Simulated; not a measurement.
# ZnSi3N: a trial structure relaxed, part 4 of 4

The task: take a trial cell of ZnSi3N to zero force and stress.

DFT PBE, scalar-relativistic, plane waves, PAW. The steps go on from the part before.

## (7) What came out

What follows sums up all 4 parts. Changes of volume or cell count from the first structure of part 1.

| quantity | value |
| --- | --- |
| symmetry at the end (tolerance 0.05 Å) | space group P-6m2 (No. 187) |
| conventional cell | a = 4.178 Å, b = 4.178 Å, c = 4.922 Å, α = 90.00°, β = 90.00°, γ = 120.00° |
| volume | 14.88 Å³/atom |
| energy over the elements (uncorrected; H, N, O, F and Cl as molecules) | +0.95 eV/atom |
| gap on the mesh | none (metal) |

In words: The space group P-6m2 (No. 187) is kept, and the volume per atom shrinks by 13.6 % from the first guess. With a positive formation energy it can't be a ground state. No finished test with a distortion of lower symmetry is shown, so the end may be a saddle point. A spin-polarised run here lost its starting moments, which speaks against magnetism, though one start doesn't rule it out. Other magnetic orders were not searched.

Wall-clock times with 5 atoms in the input, where recorded: PBE single point (3 runs), 5.7 to 19 s each; PBE cell relaxation (2 runs), 32 s to 2.4 min each. They ran on one thread of Intel Xeon at 2.7 GHz. The times give a sense of scale, and aren't a controlled comparison. The hosts were shared, so the times are rough. The program was a development build.
